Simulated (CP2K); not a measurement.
# GFN1-xTB run of CH8GeSi2 (SMILES [SiH3][GeH]1[CH2][SiH2]1)

Aim: the vertical ionisation energy of CH8GeSi2 at GFN1-xTB, from 2 runs. 

The results are computed with CP2K 2026.2.

3 further runs of the same task are left out: 3 set aside as unsound or not needed.

### Step 1. Starting point

The species is CH8GeSi2 (12 atoms), meant as a singlet with charge 0. As SMILES, `[SiH3][GeH]1[CH2][SiH2]1`. The shape comes from a force field and isn't a relaxed structure.

Bond lengths: Si1–Ge2 2.268 Å, Ge2–C3 1.908 Å, Ge2–Si4 2.379 Å, C3–Si4 1.790 Å, Si1–H5 1.536 Å, Si1–H6 1.471 Å, Si1–H7 1.440 Å, Ge2–H8 1.592 Å, C3–H9 1.132 Å, C3–H10 1.147 Å, Si4–H11 1.545 Å, Si4–H12 1.417 Å. Some angles: Si1–Ge2–C3 107.7°, Si1–Ge2–Si4 115.5°, C3–Ge2–Si4 47.8°, Ge2–C3–Si4 80.0°, Ge2–Si4–C3 52.2°, Si1–Ge2–H8 124.0°, C3–Ge2–H8 108.8°, Si4–Ge2–H8 120.5°, Ge2–Si1–H5 108.6°, Ge2–Si1–H6 111.6°.

### Step 2. Energy and forces at GFN1-xTB

File qs.inp:

```
&GLOBAL
  PROJECT qs
  RUN_TYPE ENERGY_FORCE
  PRINT_LEVEL MEDIUM
&END

&FORCE_EVAL
  METHOD QS
  &DFT
    &QS
      METHOD XTB
      EPS_DEFAULT 1.0E-10
      &XTB
        GFN_TYPE TBLITE
        &TBLITE
          METHOD GFN1
        &END
        CHECK_ATOMIC_CHARGES F
      &END
    &END
    &POISSON
      PERIODIC NONE
      POISSON_SOLVER ANALYTIC
    &END
    &SCF
      SCF_GUESS ATOMIC
      EPS_SCF 1.0E-06
      MAX_SCF 150
      ADDED_MOS 4
      &DIAGONALIZATION
        ALGORITHM STANDARD
      &END
      &MIXING
        METHOD DIRECT_P_MIXING
        ALPHA 0.4
      &END
      &SMEAR ON
        METHOD FERMI_DIRAC
        ELECTRONIC_TEMPERATURE [K] 300
      &END
    &END
    &PRINT
      &MOMENTS
        PERIODIC F
        REFERENCE COM
        MAX_MOMENT 1
      &END
      &MO ON
        ENERGIES T
        OCCUPATION_NUMBERS T
        NDIGITS 6
        &EACH
          QS_SCF 0
        &END
        ADD_LAST NUMERIC
      &END
      &HIRSHFELD OFF
      &END
    &END
  &END
  &SUBSYS
    &CELL
      ABC 17 16.3 16
      PERIODIC NONE
    &END
    &COORD
      Si     6.848500     9.212700     8.624600
      Ge     8.891400     9.072700     7.649700
      C      9.871100     7.706000     8.551100
      Si     9.564400     6.889400     6.987700
      H      6.017200    10.263300     7.874000
      H      6.943300     9.669300    10.020200
      H      6.145000     7.959400     8.539700
      H      9.851400    10.319900     7.411800
      H      9.382800     7.299600     9.488600
      H     10.982800     7.949600     8.696300
      H      8.317200     5.980100     7.046900
      H     10.560400     6.902400     5.979800
    &END
  &END
  &PRINT
    &FORCES ON
    &END
  &END
&END
```

Started as:

```console
$ OMP_NUM_THREADS=1 cp2k.psmp qs.inp > qs.out
```

The log of the run:

```text
CP2K| version string:                                       CP2K version 2026.2
[...]
 GLOBAL| Method name                                                        CP2K
[...]
 GLOBAL| Run type                                                   ENERGY_FORCE
[...]
                             - Atoms:                                         12
[...]
                             - Spherical basis functions:                     47
[...]
 Number of electrons:                                                         24
[...]
  *** SCF run converged in    28 steps ***
[...]
  Fermi energy:                                                -0.31918177389734
[...]
 TB_DIPOLE| Moment [Debye]          0.35636300      -3.51720340       0.50124679
 TB_DIPOLE| Derivative [a.u.]       0.00000000       0.00000000       0.00000000
[...]
 ENERGY| Total FORCE_EVAL ( QS ) energy [hartree]            -11.707118998218951
 FORCES| Atomic forces [hartree/bohr]
 FORCES|   Atom     x               y               z               |f|
 FORCES|      1 -2.23878390E-02  3.09237032E-02  1.65786601E-03   3.82130773E-02
 FORCES|      2  9.85061214E-03  4.75762307E-02 -4.67001262E-02   6.73901631E-02
 FORCES|      3  5.19630840E-02 -3.00820394E-02  7.12472140E-02   9.31732617E-02
 FORCES|      4 -4.11268724E-02 -1.42081416E-02 -2.56391185E-02   5.05040129E-02
 FORCES|      5  7.55668944E-03 -1.38317096E-02  1.11100114E-02   1.92834670E-02
 FORCES|      6 -4.05913516E-03 -2.86127590E-03 -1.32775218E-03   5.14066182E-03
 FORCES|      7 -1.59554455E-03 -6.12931414E-03  4.59344294E-04   6.35021664E-03
 FORCES|      8 -1.94879626E-02 -2.29934791E-02  4.92618974E-03   3.05409253E-02
 FORCES|      9  1.71734634E-02  1.09568247E-02 -9.70288142E-03   2.25638153E-02
 FORCES|     10 -2.53430051E-02 -3.38310906E-03  9.42909512E-03   2.72510765E-02
 FORCES|     11  2.25296152E-02  1.14075021E-02 -8.17864022E-03   2.65443934E-02
 FORCES|     12  4.92689463E-03 -7.37519181E-03 -7.28120205E-03   1.14753496E-02
 FORCES| Sum     1.64798730E-17  1.15359111E-16 -1.14491749E-16
[...]
```

Wall time 1 s (1 thread of Intel Xeon Platinum 8488C (Sapphire Rapids), shared host); peak memory 0.19 GiB.

### Step 3. The doublet cation at the same level

File calc.inp:

```
&GLOBAL
 PROJECT calc
 RUN_TYPE ENERGY_FORCE
 PRINT_LEVEL MEDIUM
&END GLOBAL
&FORCE_EVAL
 METHOD QUICKSTEP
 &DFT
  CHARGE 1
  MULTIPLICITY 2
  UKS T
  &QS
   METHOD XTB
   EPS_DEFAULT 1.0E-10
   &XTB
    GFN_TYPE TBLITE
    &TBLITE
     METHOD GFN1
    &END TBLITE
    CHECK_ATOMIC_CHARGES F
   &END XTB
  &END QS
  &POISSON
   PERIODIC NONE
   POISSON_SOLVER ANALYTIC
  &END POISSON
  &SCF
   SCF_GUESS ATOMIC
   EPS_SCF 1.0E-06
   MAX_SCF 150
   ADDED_MOS 2
   &DIAGONALIZATION
    ALGORITHM STANDARD
   &END DIAGONALIZATION
   &MIXING
    METHOD DIRECT_P_MIXING
    ALPHA 0.4
   &END MIXING
   &SMEAR ON
    METHOD FERMI_DIRAC
    ELECTRONIC_TEMPERATURE [K] 300
   &END SMEAR
  &END SCF
  &PRINT
   &MOMENTS
    PERIODIC F
    REFERENCE COM
    MAX_MOMENT 1
   &END MOMENTS
   &MO ON
    ENERGIES T
    OCCUPATION_NUMBERS T
    NDIGITS 6
    &EACH
     QS_SCF 0
    &END EACH
    ADD_LAST NUMERIC
   &END MO
   &HIRSHFELD OFF
   &END HIRSHFELD
  &END PRINT
 &END DFT
 &SUBSYS
  &CELL
   ABC 17 16.3 16
   PERIODIC NONE
  &END CELL
  &COORD
   Si     6.848500     9.212700     8.624600
   Ge     8.891400     9.072700     7.649700
   C      9.871100     7.706000     8.551100
   Si     9.564400     6.889400     6.987700
   H      6.017200    10.263300     7.874000
   H      6.943300     9.669300    10.020200
   H      6.145000     7.959400     8.539700
   H      9.851400    10.319900     7.411800
   H      9.382800     7.299600     9.488600
   H     10.982800     7.949600     8.696300
   H      8.317200     5.980100     7.046900
   H     10.560400     6.902400     5.979800
  &END COORD
 &END SUBSYS
 &PRINT
  &FORCES ON
  &END FORCES
 &END PRINT
&END FORCE_EVAL
```

Started as:

```console
$ OMP_NUM_THREADS=1 cp2k.psmp -i calc.inp > calc.out 2>&1
```

The log of the run:

```text
CP2K| version string:                                       CP2K version 2026.2
[...]
 GLOBAL| Method name                                                        CP2K
[...]
 GLOBAL| Run type                                                   ENERGY_FORCE
[...]
                             - Atoms:                                         12
[...]
                             - Spherical basis functions:                     47
[...]
 Number of electrons:                                                         12
[...]
  *** SCF run converged in    69 steps ***
[...]
  Fermi energy:                                                -0.53300818768082
[...]
 TB_DIPOLE| Moment [Debye]          0.12087767      -2.50583962      -0.37830616
 TB_DIPOLE| Derivative [a.u.]       0.00000000       0.00000000       0.00000000
[...]
 ENERGY| Total FORCE_EVAL ( QS ) energy [hartree]            -11.259828173341141
 FORCES| Atomic forces [hartree/bohr]
 FORCES|   Atom     x               y               z               |f|
 FORCES|      1 -3.09697010E-02  2.90519175E-02  4.59817625E-05   4.24633772E-02
 FORCES|      2  4.66611691E-03  5.63177511E-02 -2.60692812E-02   6.22339872E-02
 FORCES|      3  4.99817702E-02 -2.37850252E-02  5.99036945E-02   8.15619850E-02
 FORCES|      4 -3.18722980E-02 -3.21344263E-02 -1.99745496E-02   4.94716825E-02
 FORCES|      5  6.26131906E-03 -1.13534432E-02  9.23511381E-03   1.59182950E-02
 FORCES|      6  1.56928384E-04 -1.76117104E-03 -2.43905793E-05   1.76831696E-03
 FORCES|      7 -2.87427075E-03 -9.67593055E-03 -3.39731861E-05   1.00938703E-02
 FORCES|      8 -1.08751093E-02 -1.67612842E-02 -1.78899203E-05   1.99802145E-02
 FORCES|      9  1.40140747E-02  9.76160124E-03 -1.23067946E-02   2.10508988E-02
 FORCES|     10 -2.42094027E-02 -4.40153483E-03  7.49791209E-03   2.57232847E-02
 FORCES|     11  1.95876268E-02  1.03390047E-02 -8.13780992E-03   2.35964848E-02
 FORCES|     12  6.13294562E-03 -5.59745929E-03 -1.01180132E-02   1.30888794E-02
 FORCES| Sum    -1.18828558E-16 -1.53523028E-16 -3.81639165E-17
[...]
```

Wall time 1.1 s (1 thread of Intel Xeon Platinum 8488C (Sapphire Rapids), shared host); peak memory 0.19 GiB.

### Step 4. Results

At GFN1-xTB:

| quantity | value |
| --- | --- |
| singlet CH8GeSi2: total energy | -11.70712 Eh |
| singlet CH8GeSi2: dipole moment (from atomic charges alone) | 3.57 D |
| singlet CH8GeSi2: HOMO energy | -11.34 eV |
| singlet CH8GeSi2: LUMO energy | -7.79 eV |
| singlet CH8GeSi2: HOMO–LUMO gap | 3.55 eV |
| singlet CH8GeSi2: largest force on an atom | 4.791 eV/Å |
| doublet cation: total energy | -11.25983 Eh |
| doublet cation: HOMO energy (highest over α and β) | -14.64 eV |
| doublet cation: LUMO energy (lowest over α and β) | -14.37 eV |
| doublet cation: largest force on an atom | 4.194 eV/Å |
| vertical ionisation energy (to the doublet cation) | 12.171 eV |

**Reading.** Removing an electron at fixed nuclei costs 12.17 eV (1174 kJ/mol). The largest force (singlet CH8GeSi2) is 4.79 eV/Å: the shape isn't a stationary point for this species at this level. xTB total energies overstate such differences by several eV unless an empirical shift is taken off; none is applied here. 
